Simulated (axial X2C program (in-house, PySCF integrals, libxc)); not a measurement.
# RgS: EOM-EA-CCSD levels

Aim: EOM-EA-CCSD levels of RgS, with spin–orbit coupling in the Hamiltonian from the start.

Program: an in-house X2C program for linear molecules on PySCF integrals. Level of theory: two-component X2C with atomic mean-field terms, Rg dyall-acv3z, S dyall-av3z. These are calculated values, not measurements.

### Step 1. Set-up

File task.json:

```json
{
 "zs": [
  111,
  16
 ],
 "q": 0,
 "bas": [
  "dyall-acv3z",
  "dyall-av3z"
 ],
 "r0": 2.1,
 "eom": "ea",
 "thr": -2.0,
 "nmax": 92,
 "grid": [
  1,
  0.96,
  1.045,
  0.92,
  1.09,
  1.15
 ]
}
```

Keys: zs atomic numbers; q charge; bas basis sets; r0 starting distance in Å; eom kind of EOM run; thr threshold in hartree for freezing inner shells (an s shell follows its p shell); nmax most natural virtual spinors; grid distances as factors.

Command:

```
$ python soeom_b.py task.json out
```

Nuclei are Gaussian, cores are contracted, and the Gaunt term is on.

### Step 2. EOM-EA-CCSD at 2.124 Å

Reference: the closed shell RgS⁺; 16 electrons correlated, 92 virtual spinors; roots sought by Ω: 1/2: 5, 3/2: 4, 5/2: 2, 7/2: 1.

Output:

```text
two-component X2C + atomic mean field  HF
basis functions 285  fitting functions 1300  grid points 5078
iter        total energy     max residual
   1     -46485.301094316     2.86e+00
   2     -46485.356612433     1.39e-02
   3     -46485.358688998     2.67e-03
   4     -46485.359512318     1.94e-03
   5     -46485.359844992     2.10e-03
   6     -46485.360212924     1.38e-03
   7     -46485.360622675     9.45e-04
   8     -46485.360836950     3.36e-04
   9     -46485.360864933     2.45e-04
  10     -46485.360870161     6.01e-05
  11     -46485.360871147     2.05e-05
  12     -46485.360871217     6.46e-06
  13     -46485.360871225     3.66e-06
  14     -46485.360871226     1.63e-06
converged
one-electron -63299.62594762  Coulomb 17150.03410907  exact exchange -717.82989765  xc functional 0.00000000  nuclear repulsion 442.47585998  atomic mean-field constant -60.41499500
correlated 16  virtual 332  natural virtual 92  E(MP2) -0.561637628  MP2 remainder -0.095225061
iter   CCSD correlation   residual
   1     -0.425308900   2.46e-01
   2     -0.446310390   1.22e-01
   3     -0.453772981   5.20e-02
   4     -0.454546645   2.57e-02
   5     -0.455083459   1.37e-02
   6     -0.455138666   6.00e-03
   7     -0.455138350   3.11e-03
   8     -0.455173018   1.73e-03
   9     -0.455152410   1.07e-03
  10     -0.455163482   6.67e-04
  11     -0.455154406   3.99e-04
  12     -0.455159644   2.21e-04
  13     -0.455158828   1.15e-04
  14     -0.455159982   6.27e-05
  15     -0.455160085   3.67e-05
  16     -0.455159762   2.26e-05
  17     -0.455159526   1.30e-05
  18     -0.455159394   7.98e-06
  19     -0.455159213   5.35e-06
  20     -0.455159257   3.08e-06
  21     -0.455159200   2.06e-06
  22     -0.455159221   1.37e-06
  23     -0.455159207   9.12e-07
(T) -0.022855916  T1 0.0499  D1 0.1056  max T2 0.125
EOM-EA-CCSD roots
2*Omega      energy/Eh   energy/eV  one-particle weight
    1      -0.29110858     -7.9215      0.942
    1      -0.17664891     -4.8069      0.088
    1      -0.16174474     -4.4013      0.785
    1      -0.13889839     -3.7796      0.027
    1      -0.10046437     -2.7338      0.950
    3      -0.32743144     -8.9099      0.938
    3      -0.15344052     -4.1753      0.014
    3      -0.12256524     -3.3352      0.085
    3      -0.11956731     -3.2536      0.854
    5      -0.12248878     -3.3331      0.000
    5      -0.08713603     -2.3711      0.000
    7      -0.10206735     -2.7774      0.000
```

T1 in the output is the amplitude norm over the root of the electron number; divide by √2 for the Lee–Taylor value.

```csv
Ω,binding energy (eV),above lowest (cm⁻¹),spinor,weight
3/2,8.910,0,"58% S pπ, 24% Rg dπ, 6% Rg pπ",0.94
1/2,7.921,7970,"32% Rg pσ, 17% Rg dσ, 17% S pσ",0.94
1/2,4.401,36360,"63% Rg pπ, 15% S dπ",0.79
3/2,3.254,45620,"71% Rg pπ, 10% S dπ, 10% S pπ",0.85
1/2,2.734,49810,"41% Rg sσ, 25% Rg pσ, 14% S sσ",0.95
```

It took 50 s on 1 thread of Arm Neoverse N1, shared host; peak memory 1.1 GiB.

### Step 3. EOM-EA-CCSD at 2.039 Å

```csv
Ω,binding energy (eV),above lowest (cm⁻¹),spinor,weight
3/2,8.770,0,"54% S pπ, 26% Rg dπ, 7% Rg pπ",0.94
1/2,7.700,8630,"34% Rg pσ, 16% Rg dσ, 16% S pσ",0.94
3/2,3.228,44700,"70% Rg pπ, 11% S dπ, 10% S pπ",0.85
1/2,2.720,48790,"47% Rg sσ, 21% Rg pσ, 13% S sσ",0.98
```

Wall time 50 s (1 thread of Arm Neoverse N1, shared host); peak memory 1.2 GiB.

### Step 4. EOM-EA-CCSD at 2.220 Å

```csv
Ω,binding energy (eV),above lowest (cm⁻¹),spinor,weight
3/2,9.065,0,"63% S pπ, 21% Rg dπ",0.94
1/2,8.152,7370,"29% Rg pσ, 19% Rg dσ, 18% S pσ",0.94
1/2,4.524,36630,"66% Rg pπ, 13% S dπ",0.86
3/2,3.301,46490,"74% Rg pπ, 10% S dπ, 10% S pπ",0.84
```

Wall time 52 s (1 thread of Arm Neoverse N1, shared host); peak memory 1.2 GiB.

### Step 5. EOM-EA-CCSD at 1.954 Å

```csv
Ω,binding energy (eV),above lowest (cm⁻¹),spinor,weight
3/2,8.624,0,"50% S pπ, 27% Rg dπ, 9% Rg pπ",0.94
1/2,7.466,9340,"35% Rg pσ, 15% Rg dσ, 14% S pσ",0.95
1/2,4.302,34870,"56% Rg pπ, 16% S dπ, 7% S pπ",0.64
3/2,3.170,43990,"68% Rg pπ, 11% S dπ, 11% S pπ",0.89
1/2,2.718,47640,"50% Rg sσ, 18% Rg pσ, 13% S sσ",0.98
```

Wall time 42 s (1 thread of Arm Neoverse N1, shared host); peak memory 1.2 GiB.

### Step 6. EOM-EA-CCSD at 2.315 Å

```csv
Ω,binding energy (eV),above lowest (cm⁻¹),spinor,weight
3/2,9.222,0,"70% S pπ, 16% Rg dπ",0.93
1/2,8.361,6940,"25% Rg pσ, 22% Rg dσ, 18% S pσ",0.93
1/2,4.625,37070,"67% Rg pπ, 12% S dπ",0.83
```

It took 57 s on 1 thread of Arm Neoverse N1, shared host; peak memory 1.2 GiB.

### Step 7. EOM-EA-CCSD at 2.443 Å

```csv
Ω,binding energy (eV),above lowest (cm⁻¹),spinor,weight
3/2,9.412,0,"79% S pπ, 10% Rg dπ",0.93
1/2,8.603,6530,"29% Rg dσ, 19% Rg pσ, 17% S pσ",0.93
```

Run time: 56 s. Hardware: 1 thread of Arm Neoverse N1, shared host; peak memory 1.2 GiB.

### Step 8. Curves of the states

Energies in eV from the lowest point of the lowest state; states are followed by energy order within each Ω.

```csv
R (Å),(1)Ω=3/2,(1)Ω=1/2
1.954,0.5000,1.6582
2.039,0.1025,1.1724
2.124,0.0000,0.9884
2.220,0.1041,1.0175
2.315,0.3386,1.1993
2.443,0.7480,1.5575
```

Constants where the minimum is well bracketed (masses 282.000 and 31.972 u):

```csv
state,Te (cm⁻¹),Re (Å),ωe (cm⁻¹)
(1)Ω=3/2,0,2.121,493
(1)Ω=1/2,7870,2.156,470
```

### Step 9. Summary of results

| quantity | value |
| --- | --- |
| lowest root at 2.124 Å | Ω = 3/2, 8.910 eV |
| next root led by one particle | Ω = 1/2, about 7970 cm⁻¹ higher |
| T1 of the reference | 0.035 |
| lowest state, Re and ωe | 2.121 Å, 493 cm⁻¹ |

The added electron is bound by 8.91 eV in a spinor of 58% S pπ, 24% Rg dπ, 6% Rg pπ. Errors of 0.1 to 0.3 eV are usual at this size, and roots led by higher excitations are left out, so the list is incomplete, and low states of that kind can be missing. T1 or the largest double amplitude of the reference is raised, which lowers the reliability. The bond is 0.054 Å longer than in the closed-shell reference at CCSD (2.067 Å).
